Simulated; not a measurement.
# CH6O2Si (SMILES C[SiH](O)O): a chain of runs

Wanted: a series of 42 runs (PBE0/def2-SVP, UPBE0/def2-SVP, PBE/def2-SVP, UPBE/def2-SVP, B3LYP/def2-SVP, UB3LYP/def2-SVP, HF/def2-SVP, UHF/def2-SVP, and more) of CH6O2Si and its partners. 

The results are computed with an electronic-structure code.

### Step 1. The structure to begin with

CH6O2Si has 10 atoms, charge 0, and is taken as a singlet. SMILES: `C[SiH](O)O`. The coordinates come from a PBE0-D4/def2-TZVP relaxation. This is one conformer, not always the lowest. The run starts from this shape.

Bond lengths: C1–Si2 1.852 Å, Si2–O3 1.647 Å, Si2–O4 1.646 Å, C1–H5 1.093 Å, C1–H6 1.093 Å, C1–H7 1.092 Å, Si2–H8 1.484 Å, O3–H9 0.958 Å, O4–H10 0.958 Å. Some angles: C1–Si2–O3 105.2°, C1–Si2–O4 112.8°, O3–Si2–O4 112.2°, C1–Si2–H8 113.0°, O3–Si2–H8 110.8°, O4–Si2–H8 103.1°, Si2–C1–H5 111.0°, Si2–C1–H6 110.6°, Si2–C1–H7 110.8°, Si2–O3–H9 117.2°.

### Step 2. A structure relaxation at PBE0/def2-SVP (paw set gaussian, start density atoms) (run 1)

Input file run.yaml:

```yaml
crystal:
  periodic: [false, false, false]
  atoms:
    - {symbol: C, position_ang: [-1.293000, 0.347800, -0.146400]}
    - {symbol: Si, position_ang: [0.517500, 0.180000, 0.206800]}
    - {symbol: O, position_ang: [0.650400, -1.156000, 1.160800]}
    - {symbol: O, position_ang: [1.425000, 0.058500, -1.161600]}
    - {symbol: H, position_ang: [-1.681100, -0.549800, -0.635600]}
    - {symbol: H, position_ang: [-1.853400, 0.489100, 0.780800]}
    - {symbol: H, position_ang: [-1.484400, 1.203800, -0.797400]}
    - {symbol: H, position_ang: [1.088600, 1.369900, 0.884700]}
    - {symbol: H, position_ang: [1.521500, -1.366900, 1.499800]}
    - {symbol: H, position_ang: [1.192100, -0.627600, -1.788900]}
basis:
  gaussian: {orbitals: def2-SVP}
relax: {}
hamiltonian: {xc: pbe0}
```

The run is started by

```console
$ dft run run.yaml --threads 1 --pin off --max-ram 3480MiB --events-out events.jsonl --progress --plain --runs-dir runs
```

The log of the run:

```text
Warning: RAYON_NUM_THREADS=1 ignored (pool sized by the plan → 1); use --threads N
The last accepted step is kept in runs//last_step.txt (removed where the run ends without a failure and the disk answers)
[... 52 lines left out ...]
Total energy: -13093.67201637 eV, -481.1835713918 hartree
[... 10 lines left out ...]
Dipole moment:    -0.030653    -0.167205    -0.086804 e Å
```

It took 18 s on 1 thread of Arm Neoverse V2, shared host; peak memory 0.17 GiB.

Step by step:

| step | energy from the first frame kept (eV) | largest force (eV/Å) |
| --- | --- | --- |
| 1 | 0.0000 | 0.5764 |
| 2 | -0.0132 | 0.3395 |
| 3 | -0.0171 | 0.0600 |
| 4 | -0.0173 | 0.0930 |
| 5 | -0.0177 | 0.0178 |
| 6 | -0.0177 | 0.0101 |

After the run. Bond lengths: C1–Si2 1.860 Å, Si2–O3 1.666 Å, Si2–O4 1.666 Å, C1–H5 1.102 Å, C1–H6 1.101 Å, C1–H7 1.101 Å, Si2–H8 1.489 Å, O3–H9 0.962 Å, O4–H10 0.962 Å. Some angles: C1–Si2–O3 105.4°, C1–Si2–O4 112.5°, O3–Si2–O4 111.8°, C1–Si2–H8 113.0°, O3–Si2–H8 111.0°, O4–Si2–H8 103.4°, Si2–C1–H5 111.0°, Si2–C1–H6 110.7°, Si2–C1–H7 111.0°, Si2–O3–H9 116.0°.

### Step 3. The doublet cation: a geometry optimisation at UPBE0/def2-SVP (paw set gaussian, start density atoms) (run 2)

Input file input.yaml:

```yaml
crystal:
  periodic: [false, false, false]
  atoms:
    - {symbol: C, position_ang: [-1.293000, 0.347800, -0.146400]}
    - {symbol: Si, position_ang: [0.517500, 0.180000, 0.206800]}
    - {symbol: O, position_ang: [0.650400, -1.156000, 1.160800]}
    - {symbol: O, position_ang: [1.425000, 0.058500, -1.161600]}
    - {symbol: H, position_ang: [-1.681100, -0.549800, -0.635600]}
    - {symbol: H, position_ang: [-1.853400, 0.489100, 0.780800]}
    - {symbol: H, position_ang: [-1.484400, 1.203800, -0.797400]}
    - {symbol: H, position_ang: [1.088600, 1.369900, 0.884700]}
    - {symbol: H, position_ang: [1.521500, -1.366900, 1.499800]}
    - {symbol: H, position_ang: [1.192100, -0.627600, -1.788900]}
basis:
  gaussian:
    orbitals: def2-SVP
hamiltonian:
  xc: {name: PBE0}
magnetization:
  spin_polarized: true
  initial_magnetization: 1
total_charge: 1
relax: {}
```

The run is started by

```console
$ dft run input.yaml --threads 1 --pin off --max-ram 3480MiB --events-out events.jsonl --progress --plain --runs-dir runs
```

The log of the run, shortened:

```text
Warning: RAYON_NUM_THREADS=1 ignored (pool sized by the plan → 1); use --threads N
[... 1 set-up line as earlier in the session ...]
[... 97 lines left out ...]
Total energy: -13083.85818836 eV, -480.8229198645 hartree
[... 10 lines left out ...]
Dipole moment:    -0.174431    -0.323255    -0.153255 e Å
```

It took 63 s on 1 thread of Arm Neoverse V2, shared host; peak memory 0.23 GiB.

The path in brief:

| step | energy from the first frame kept (eV) | largest force (eV/Å) |
| --- | --- | --- |
| 1 | 0.0000 | 2.1285 |
| 2 | -0.3301 | 1.7900 |
| 3 | -0.4671 | 2.3894 |
| 4 | -0.7146 | 0.9772 |
| 5 | -0.4695 | 4.0507 |
| 6 | -0.7831 | 0.1768 |
| 7 | -0.8039 | 0.2060 |
| 8 | -0.8125 | 0.2343 |
| 9 | -0.8145 | 0.1066 |
| 10 | -0.8180 | 0.0411 |
| 11 | -0.8177 | 0.0696 |
| 12 | -0.8182 | 0.0218 |
| 13 | -0.8183 | 0.0098 |

After the run. Bond lengths: C1–Si2 2.104 Å, Si2–O3 1.605 Å, Si2–O4 1.605 Å, C1–H5 1.099 Å, C1–H6 1.098 Å, C1–H7 1.098 Å, Si2–H8 1.481 Å, O3–H9 0.965 Å, O4–H10 0.965 Å. Some angles: C1–Si2–O3 103.5°, C1–Si2–O4 103.5°, O3–Si2–O4 123.6°, C1–Si2–H8 94.7°, O3–Si2–H8 113.0°, O4–Si2–H8 113.0°, Si2–C1–H5 98.8°, Si2–C1–H6 101.2°, Si2–C1–H7 101.3°, Si2–O3–H9 132.7°.

### Step 4. The doublet anion: a geometry optimisation at UPBE0/def2-SVP (paw set gaussian, start density atoms) (run 3)

Input file job.yaml:

```yaml
crystal:
  periodic: [false, false, false]
  atoms:
    - {symbol: C, position_ang: [-1.293000, 0.347800, -0.146400]}
    - {symbol: Si, position_ang: [0.517500, 0.180000, 0.206800]}
    - {symbol: O, position_ang: [0.650400, -1.156000, 1.160800]}
    - {symbol: O, position_ang: [1.425000, 0.058500, -1.161600]}
    - {symbol: H, position_ang: [-1.681100, -0.549800, -0.635600]}
    - {symbol: H, position_ang: [-1.853400, 0.489100, 0.780800]}
    - {symbol: H, position_ang: [-1.484400, 1.203800, -0.797400]}
    - {symbol: H, position_ang: [1.088600, 1.369900, 0.884700]}
    - {symbol: H, position_ang: [1.521500, -1.366900, 1.499800]}
    - {symbol: H, position_ang: [1.192100, -0.627600, -1.788900]}
basis:
  gaussian:
    orbitals: def2-SVP
total_charge: -1
magnetization:
  spin_polarized: true
  initial_magnetization: 1
hamiltonian:
  xc: pbe0
relax: {}
```

The run is started by

```console
$ dft run job.yaml --threads 1 --pin off --max-ram 3480MiB --events-out events.jsonl --progress --plain --runs-dir runs
```

The log of the run, shortened:

```text
Warning: RAYON_NUM_THREADS=1 ignored (pool sized by the plan → 1); use --threads N
[... 1 set-up line as earlier in the session ...]
[... 153 lines left out ...]
Total energy: -13091.53067348 eV, -481.1048784921 hartree
[... 10 lines left out ...]
Dipole moment:    -0.186914     0.020461    -0.006822 e Å
```

Run time: 1.7 min. Hardware: 1 thread of Arm Neoverse V2, shared host; peak memory 0.24 GiB.

Steps, from the record of the run:

| step | energy from the first frame kept (eV) | largest force (eV/Å) |
| --- | --- | --- |
| 1 | 0.0000 | 2.3217 |
| 2 | -0.2399 | 1.3241 |
| 3 | -0.3699 | 0.8398 |
| 4 | -0.5827 | 2.1056 |
| 5 | -0.5825 | 2.7138 |
| 6 | -0.7392 | 1.0151 |
| 7 | -0.7969 | 0.4522 |
| 8 | -0.8382 | 0.8532 |
| 9 | -0.8174 | 2.3585 |
| 10 | -0.8715 | 0.5777 |
| 11 | -0.9022 | 0.6388 |
| 12 | -0.9273 | 0.3424 |
| 13 | -0.8861 | 0.3955 |
| 14 | -0.9403 | 0.3974 |
| 15 | -0.9357 | 0.2083 |
| 16 | -0.9451 | 0.1401 |
| 17 | -0.9459 | 0.0670 |
| 18 | -0.9464 | 0.0255 |
| 19 | -0.9466 | 0.0131 |
| 20 | -0.9467 | 0.0158 |
| 21 | -0.9467 | 0.0153 |
| 22 | -0.9468 | 0.0082 |

After the run. Bond lengths: C1–Si2 1.944 Å, Si2–O3 1.752 Å, Si2–O4 1.759 Å, C1–H5 1.103 Å, C1–H6 1.108 Å, C1–H7 1.107 Å, Si2–H8 1.568 Å, O3–H9 0.970 Å, O4–H10 0.967 Å. Some angles: C1–Si2–O3 113.5°, C1–Si2–O4 115.0°, O3–Si2–O4 131.3°, C1–Si2–H8 93.7°, O3–Si2–H8 91.3°, O4–Si2–H8 89.4°, Si2–C1–H5 114.4°, Si2–C1–H6 110.0°, Si2–C1–H7 108.7°, Si2–O3–H9 104.9°.

Runs 4 to 41 aren't shown in full; the table further down has their settings and results.

### Step 5. CH5O2Si: a single-point energy at UMP2/def2-SVP (paw set gaussian, start density atoms) (run 43)

Input file input.yaml:

```yaml
crystal:
  periodic: [false, false, false]
  atoms:
    - {symbol: C, position_ang: [-1.310793, 0.341915, -0.132144]}
    - {symbol: Si, position_ang: [0.531411, 0.197303, 0.183448]}
    - {symbol: O, position_ang: [0.602625, -1.175056, 1.145522]}
    - {symbol: O, position_ang: [1.432230, 0.097637, -1.204523]}
    - {symbol: H, position_ang: [-1.711273, -0.571975, -0.596291]}
    - {symbol: H, position_ang: [-1.857020, 0.522665, 0.805016]}
    - {symbol: H, position_ang: [-1.488294, 1.187036, -0.816223]}
    - {symbol: H, position_ang: [1.098704, 1.362846, 0.908732]}
    - {symbol: H, position_ang: [1.264110, -0.646670, -1.790338]}
basis:
  gaussian:
    orbitals: def2-SVP
magnetization:
  spin_polarized: true
  initial_magnetization: 1
correlation:
  method: mp2
  frozen_orbitals: {C: 1, H: 0, O: 1, Si: 5}
```

The run is started by

```console
$ dft run input.yaml --threads 1 --pin off --max-ram 3480MiB --events-out events.jsonl --progress --plain --runs-dir runs
```

The log of the run, shortened:

```text
Warning: RAYON_NUM_THREADS=1 ignored (pool sized by the plan → 1); use --threads N
Functional definition: HF
  name "HF"
[...]
828 factors; integrals over basis functions are off by at most 1.0e-3 eV
[...]
mean field -13040.82587177 eV, -479.2415113984 hartree, gradient 8.0e-7 eV, S^2 0.755807; 5 other end points of the search recorded, 0 dependent functions left out
8 core orbitals not correlated: weight in the atoms' cores, before any rotation towards them, 1.000 or more for the frozen orbitals, at most 0.000 for the correlated occupied ones
reference -13040.82587177 eV, -479.2415113984 hartree; 13, 12 occupied and 64, 65 virtual orbitals, 828 factors
second order -15.39576991 eV of doubles, -0.00000000 eV of singles
Total energy: -13056.22164169 eV, -479.8072955071 hartree
```

It took 4.2 s on 1 thread of Arm Neoverse V2, shared host; peak memory 0.17 GiB.

### Step 6. Overview of the runs

| run | level | broken bond | task | partner | energy (Eh) | wall time |
| --- | --- | --- | --- | --- | --- | --- |
| 1 | PBE0/def2-SVP (paw set gaussian, start density atoms) | – | optimise | base | -481.183571 | 18 s |
| 2 | UPBE0/def2-SVP (paw set gaussian, start density atoms) | – | optimise | cation | -480.822920 | 63 s |
| 3 | UPBE0/def2-SVP (paw set gaussian, start density atoms) | – | optimise | anion | -481.104878 | 1.7 min |
| 4 | UPBE0/def2-SVP (paw set gaussian, start density atoms) | (4, 2) | optimise | fragment | -75.587689 | 0.76 s |
| 5 | UPBE0/def2-SVP (paw set gaussian, start density atoms) | (4, 2) | optimise | fragment | -405.390322 | 24 s |
| 6 | UPBE0/def2-SVP (paw set gaussian, start density atoms) | (6, 1) | optimise | fragment | -480.515099 | 56 s |
| 7 | UPBE0/def2-SVP (paw set gaussian, start density atoms) | (9, 3) | optimise | fragment | -480.493555 | 56 s |
| 8 | PBE/def2-SVP (paw set gaussian, start density atoms) | – | energy | base | -481.140526 | 1.5 s |
| 9 | UPBE/def2-SVP (paw set gaussian, start density atoms) | – | energy | cation | -480.789892 | 2.8 s |
| 10 | UPBE/def2-SVP (paw set gaussian, start density atoms) | – | energy | anion | -481.067421 | 2.9 s |
| 11 | UPBE/def2-SVP (paw set gaussian, start density atoms) | (4, 2) | energy | fragment | -75.581372 | 0.22 s |
| 12 | UPBE/def2-SVP (paw set gaussian, start density atoms) | (4, 2) | energy | fragment | -405.350390 | 1.6 s |
| 13 | UPBE/def2-SVP (paw set gaussian, start density atoms) | (6, 1) | energy | fragment | -0.498629 | 0.06 s |
| 14 | UPBE/def2-SVP (paw set gaussian, start density atoms) | (6, 1) | energy | fragment | -480.473387 | 2.4 s |
| 15 | UPBE/def2-SVP (paw set gaussian, start density atoms) | (9, 3) | energy | fragment | -0.498629 | 0.06 s |
| 16 | UPBE/def2-SVP (paw set gaussian, start density atoms) | (9, 3) | energy | fragment | -480.454230 | 5.1 s |
| 17 | B3LYP/def2-SVP (paw set gaussian, start density atoms) | – | energy | base | -481.537323 | 2 s |
| 18 | UB3LYP/def2-SVP (paw set gaussian, start density atoms) | – | energy | cation | -481.178133 | 3.9 s |
| 19 | UB3LYP/def2-SVP (paw set gaussian, start density atoms) | – | energy | anion | -481.458123 | 3.9 s |
| 20 | UB3LYP/def2-SVP (paw set gaussian, start density atoms) | (4, 2) | energy | fragment | -75.667413 | 0.2 s |
| 21 | UB3LYP/def2-SVP (paw set gaussian, start density atoms) | (4, 2) | energy | fragment | -405.664717 | 2.3 s |
| 22 | UB3LYP/def2-SVP (paw set gaussian, start density atoms) | (6, 1) | energy | fragment | -0.501259 | 0.06 s |
| 23 | UB3LYP/def2-SVP (paw set gaussian, start density atoms) | (6, 1) | energy | fragment | -480.866610 | 3.3 s |
| 24 | UB3LYP/def2-SVP (paw set gaussian, start density atoms) | (9, 3) | energy | fragment | -0.501259 | 0.06 s |
| 25 | UB3LYP/def2-SVP (paw set gaussian, start density atoms) | (9, 3) | energy | fragment | -480.846342 | 7.8 s |
| 26 | HF/def2-SVP (paw set gaussian, start density atoms) | – | energy | base | -479.884814 | 0.42 s |
| 27 | UHF/def2-SVP (paw set gaussian, start density atoms) | – | energy | cation | -479.549470 | 1 s |
| 28 | UHF/def2-SVP (paw set gaussian, start density atoms) | – | energy | anion | -479.772923 | 1.1 s |
| 29 | UHF/def2-SVP (paw set gaussian, start density atoms) | (4, 2) | energy | fragment | -75.324888 | 0.06 s |
| 30 | UHF/def2-SVP (paw set gaussian, start density atoms) | (4, 2) | energy | fragment | -404.399002 | 0.52 s |
| 31 | UHF/def2-SVP (paw set gaussian, start density atoms) | (6, 1) | energy | fragment | -0.499278 | 0.04 s |
| 32 | UHF/def2-SVP (paw set gaussian, start density atoms) | (6, 1) | energy | fragment | -479.255228 | 0.86 s |
| 33 | UHF/def2-SVP (paw set gaussian, start density atoms) | (9, 3) | energy | fragment | -0.499278 | 0.04 s |
| 34 | UHF/def2-SVP (paw set gaussian, start density atoms) | (9, 3) | energy | fragment | -479.241511 | 3.6 s |
| 35 | MP2/def2-SVP (paw set gaussian, start density atoms) | – | energy | base | -480.503642 | 0.78 s |
| 36 | UMP2/def2-SVP (paw set gaussian, start density atoms) | – | energy | cation | -480.140376 | 1.2 s |
| 37 | UMP2/def2-SVP (paw set gaussian, start density atoms) | – | energy | anion | -480.409801 | 1.3 s |
| 38 | UMP2/def2-SVP (paw set gaussian, start density atoms) | (4, 2) | energy | fragment | -75.473604 | 0.06 s |
| 39 | UMP2/def2-SVP (paw set gaussian, start density atoms) | (4, 2) | energy | fragment | -404.815861 | 0.58 s |
| 40 | UHF/def2-SVP (paw set gaussian, start density atoms) | (6, 1) | energy | fragment | -0.499278 | 0.04 s |
| 41 | UMP2/def2-SVP (paw set gaussian, start density atoms) | (6, 1) | energy | fragment | -479.837927 | 1 s |
| 43 | UMP2/def2-SVP (paw set gaussian, start density atoms) | (9, 3) | energy | fragment | -479.807296 | 4.2 s |

### Step 7. Outcome

| quantity | value |
| --- | --- |
| CH5O2Si, run 43: total energy | -479.80730 Eh |
| CH5O2Si, run 43: correlation energy (8 core orbitals frozen) | -565.8 mEh |
| CH5O2Si, run 43: ⟨S²⟩ of the reference determinant | 0.756 |
| adiabatic electron affinity (to the doublet anion, shapes relaxed at PBE0/def2-SVP, no zero-point term), B3LYP/def2-SVP | -2.155 eV |
| dissociation energy of the O4–Si2 bond into doublet OH and doublet CH5OSi (shapes relaxed at PBE0/def2-SVP, no zero-point term), B3LYP/def2-SVP | 5.584 eV |
| dissociation energy of the H6–C1 bond into doublet H and doublet CH5O2Si (shapes relaxed at PBE0/def2-SVP, no zero-point term), B3LYP/def2-SVP | 4.611 eV |
| dissociation energy of the O4–Si2 bond into doublet OH and doublet CH5OSi (shapes relaxed at PBE0/def2-SVP, no zero-point term), MP2/def2-SVP | 5.828 eV |
| adiabatic ionisation energy (to the doublet cation, no zero-point term), PBE0/def2-SVP | 9.814 eV |
| adiabatic ionisation energy (to the doublet cation, shapes relaxed at PBE0/def2-SVP, no zero-point term), PBE/def2-SVP | 9.541 eV |
| adiabatic ionisation energy (to the doublet cation, shapes relaxed at PBE0/def2-SVP, no zero-point term), B3LYP/def2-SVP | 9.774 eV |
| adiabatic ionisation energy (to the doublet cation, shapes relaxed at PBE0/def2-SVP, no zero-point term), MP2/def2-SVP | 9.885 eV |

**Reading.** At B3LYP/def2-SVP: the adiabatic electron affinity (to the doublet anion, shapes relaxed at PBE0/def2-SVP, no zero-point term) is −2.16 eV (−208 kJ/mol). A negative value puts this state of the anion above the relaxed parent: the electron is not bound at this level, and such a value depends on the basis. At B3LYP/def2-SVP: the dissociation energy of the O4–Si2 bond into doublet OH and doublet CH5OSi (shapes relaxed at PBE0/def2-SVP, no zero-point term) is 5.58 eV (129 kcal/mol). At B3LYP/def2-SVP: the dissociation energy of the H6–C1 bond into doublet H and doublet CH5O2Si (shapes relaxed at PBE0/def2-SVP, no zero-point term) is 4.61 eV (106 kcal/mol). At MP2/def2-SVP: the dissociation energy of the O4–Si2 bond into doublet OH and doublet CH5OSi (shapes relaxed at PBE0/def2-SVP, no zero-point term) is 5.83 eV (562 kJ/mol). At PBE0/def2-SVP: the adiabatic ionisation energy (to the doublet cation, no zero-point term) is 9.81 eV (947 kJ/mol). Totals of different functionals can't be ranked against each other. All runs together took 6.2 min, the longest 1.7 min.
